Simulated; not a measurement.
I need vertical energies of changing the electron count of C2H6AlCl, SMILES [CH3][Al]([CH3])[Cl]. Use the DFT code, driven from Python. Level of theory (for the species named): CAM-B3LYP, def2-SVPD basis, multiplicity 1.

Contents of `c2h6alcl.xyz`:
```text
10

C    -0.52691    1.37951   -1.00626
Al   -0.27206   -0.48451   -0.34654
C     0.75247   -0.96220    1.29428
Cl   -1.10696   -2.00936   -1.41055
H    -1.13136    1.41022   -1.91919
H    -1.02415    2.01607   -0.26960
H     0.42330    1.87046   -1.23384
H     0.12974   -1.49699    2.01917
H     1.16705   -0.09140    1.80558
H     1.58888   -1.63181    1.06696
```

Script `c2h6alcl_ip.py`:
```python
"""Removing and adding an electron on C2H6AlCl at fixed geometry."""

import dft


def single_point(molecule, charge=0, unpaired=0):
    calc = molecule.calculation().basis(gaussian="def2-SVPD").functional("CAM-B3LYP")
    if charge:
        calc = calc.charge(charge)
    if unpaired:
        calc = calc.spin("collinear", total=unpaired)
    report = calc.run(threads=1, pin="off").report
    if report["published_state_doubts"]:
        print("  doubts:", report["published_state_doubts"])
    return report["free_energy_ev"]


def main() -> None:
    c2h6alcl = dft.Crystal.molecule_from_extxyz("c2h6alcl.xyz")

    # delta-SCF style differences, no relaxation
    parent = single_point(c2h6alcl, 0, 0)
    cation = single_point(c2h6alcl, 1, 1)
    print(f"E(N)   = {parent:.5f} eV")
    print(f"E(N-1) = {cation:.5f} eV  (1 unpaired)")
    print(f"vertical ionisation energy {cation - parent:.3f} eV")
    anion = single_point(c2h6alcl, -1, 1)
    print(f"E(N+1) = {anion:.5f} eV  (1 unpaired)")
    print(f"vertical electron affinity {parent - anion:.3f} eV" + ("" if anion < parent else " (unbound in this basis)"))
    print(f"fundamental gap IP - EA = {cation + anion - 2 * parent:.3f} eV")


if __name__ == "__main__":
    main()
```

```console
$ python c2h6alcl_ip.py
E(N)   = -21285.68933 eV
E(N-1) = -21275.63427 eV  (1 unpaired)
vertical ionisation energy 10.055 eV
E(N+1) = -21284.95135 eV  (1 unpaired)
vertical electron affinity -0.738 eV (unbound in this basis)
fundamental gap IP - EA = 10.793 eV
```

At this unrelaxed geometry removing an electron costs 10.06 eV and an added one is unbound in this basis (by 0.74 eV).

Notes:
- Total energies depend on the basis set; only differences at equal settings carry meaning.
- The geometry is a force-field or estimated start, not a minimum of this method, and the basis set is short of its limit. All parts are taken at fixed geometry, without zero-point energy. At an unrelaxed start these energies can be a whole eV from those at the minimum, and a small affinity can change sign.
- A negative electron affinity means that the anion is unbound here; its size hangs on the basis and tends to about zero as the basis grows, and so does its part in any gap built on it.
- Run time: 41 s on 1 thread of Arm Neoverse V2 (shared host), peak memory 0.75 GiB.
